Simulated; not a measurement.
# Br₃HOSn: trial inputs and their diagnosis

3 inputs were typed for Br₃HOSn. Each is run as it stands; the log then has to tell whether the result can be used.

Method: the settings change from run to run; program: unnamed code, Gaussian basis.

### Step 1. The geometry

The geometry comes from an earlier relaxation with PBE0-D4 in a triple-zeta def2 set; it is a stationary point. Sn takes a core potential in def2 sets; no spin-orbit term is included.

6 atoms, charge 0, spin multiplicity 1.

Atoms are counted from 1 here; the program's logs count them from 0.

Bond lengths: O1–Sn2 1.938 Å, O1–H6 0.962 Å, Sn2–Br3 2.434 Å, Sn2–Br4 2.451 Å, Sn2–Br5 2.451 Å. Angles: Sn2–O1–H6 112.9°, O1–Sn2–Br3 105.7°, O1–Sn2–Br4 110.1°, O1–Sn2–Br5 110.0°, Br3–Sn2–Br4 111.1°, Br3–Sn2–Br5 111.2°, Br4–Sn2–Br5 108.7°.

### Step 2. Try 1

File in.yaml:

```yaml
crystal:
  periodic: [true, true, true]
  atoms:
    - {symbol: O, position_ang: [-0.595167, 0.374091, 1.451748]}
    - {symbol: Sn, position_ang: [0.241786, -0.174823, -0.207319]}
    - {symbol: Br, position_ang: [2.147687, -1.544332, 0.437884]}
    - {symbol: Br, position_ang: [-1.346234, -1.454643, -1.566364]}
    - {symbol: Br, position_ang: [0.955912, 1.795750, -1.477942]}
    - {symbol: H, position_ang: [-1.361784, 0.939857, 1.315795]}
basis:
  gaussian: {orbitals: def2-SVPD}
hamiltonian: {xc: {name: BLYP}}
```

Command:

```sh
$ dft run in.yaml --threads 4 --pin off --events-out ev --progress --plain --max-ram 11315MiB
```

Standard output:

```text
Error: YAML parse error: error: line 2 column 3: crystal: missing field `lattice` (a structure is typed as `lattice` and `atoms`, a molecule's as `atoms` in Å alone, or read from a run's directory, `checkpoint`)
 --> <input>:2:3
  |
1 | crystal:
2 |   periodic: [true, true, true]
  |   ^ crystal: missing field `lattice` (a structure is typed as `lattice` and `atoms`, a molecule's as `atoms` in Å alone, or read from a run's directory, `checkpoint`)
3 |   atoms:
4 |     - {symbol: O, position_ang: [-0.595167, 0.374091, 1.451748]}
  |
```

Wall time 0.05 s (4 threads of Arm Neoverse V1, shared host).

What is wrong: Refused before any calculation. The molecule is marked periodic without a cell. Cure: set periodic to false, or give a lattice.

### Step 3. Try 2

File in.yaml:

```yaml
crystal:
  periodic: [false, false, false]
  atoms:
    - {symbol: O, position_ang: [-0.595167, 0.374091, 1.451748]}
    - {symbol: Sn, position_ang: [0.241786, -0.174823, -0.207319]}
    - {symbol: Br, position_ang: [2.147687, -1.544332, 0.437884]}
    - {symbol: Br, position_ang: [-1.346234, -1.454643, -1.566364]}
    - {symbol: Br, position_ang: [0.955912, 1.795750, -1.477942]}
    - {symbol: H, position_ang: [-1.361784, 0.939857, 1.315795]}
basis:
  gaussian: {orbitals: x2c-TZVPPall}
hamiltonian: {xc: {name: PBE0}, dispersion: d3bjatm}
scf: {max_iter: 3}
output: {forces: true}
```

Launched as before.

Standard output:

```text
Error: invalid value for `basis.gaussian`: such a run doesn't read scf.max_iter; remove what it names
```

Run time: 0.05 s. Hardware: 4 threads of Arm Neoverse V1, shared host.

What is wrong: Refused before any calculation. The input holds a key that doesn't belong there. To mend it, remove the key, or spell it as the input reference has it.

### Step 4. Try 3

File in.yaml:

```yaml
crystal:
  periodic: [false, false, false]
  atoms:
    - {symbol: O, position_ang: [-0.595167, 0.374091, 1.451748]}
    - {symbol: Sn, position_ang: [0.241786, -0.174823, -0.207319]}
    - {symbol: Br, position_ang: [2.147687, -1.544332, 0.437884]}
    - {symbol: Br, position_ang: [-1.346234, -1.454643, -1.566364]}
    - {symbol: Br, position_ang: [0.955912, 1.795750, -1.477942]}
    - {symbol: H, position_ang: [-1.361784, 0.939857, 1.315795]}
basis:
  gaussian: {orbitals: def2-mTZVPP}
hamiltonian: {xc: {name: wB97X-D}}
```

Same command.

Standard output:

```text
Error: YAML parse error: error: line 12 column 19: hamiltonian.xc: no functional is named "wB97X-D"; the names, which are not case-sensitive, are SVWN5, SPW92, PBE, PBE0, PBEsol, revPBE, revPBE0, RPBE, rPW86-PBE, HSE06, wPBEh, LC-wPBE, HISS, HF, BLYP, B3LYP, B3LYP5, BHLYP, CAM-B3LYP, r2SCAN, r2SCANh, r2SCAN0, r2SCAN50, B97, wB97, wB97X, wB97X-V, B97M-V, wB97M-V, B2PLYP, B2GP-PLYP, PBE0-DH, PBE-QIDH
  --> <input>:12:19
   |
10 | basis:
11 |   gaussian: {orbitals: def2-mTZVPP}
12 | hamiltonian: {xc: {name: wB97X-D}}
   |                   ^ hamiltonian.xc: no functional is named "wB97X-D"; the names, which are not case-sensitive, are SVWN5, SPW92, PBE, PBE0, PBEsol, revPBE, revPBE0, RPBE, rPW86-PBE, HSE06, wPBEh, LC-wPBE, HISS, HF, BLYP, B3LYP, B3LYP5, BHLYP, CAM-B3LYP, r2SCAN, r2SCANh, r2SCAN0, r2SCAN50, B97, wB97, wB97X, wB97X-V, B97M-V, wB97M-V, B2PLYP, B2GP-PLYP, PBE0-DH, PBE-QIDH
```

Wall time 0.05 s (4 threads of Arm Neoverse V1, shared host).

What is wrong: The program refused the input. The method's name isn't one that the program takes here. Cure: name a functional that the program knows.

### Step 5. How the tries ended

```
try                level    ended                                                    cause    time
  1       BLYP/def2-SVPD  refused           the molecule is marked periodic without a cell  0.05 s
  2    PBE0/x2c-TZVPPall  refused          the input holds a key that doesn't belong there  0.05 s
  3  wB97X-D/def2-mTZVPP  refused  the method's name isn't one that the program takes here  0.05 s
```

In words: 3 refused. A refusal costs next to no computing time.
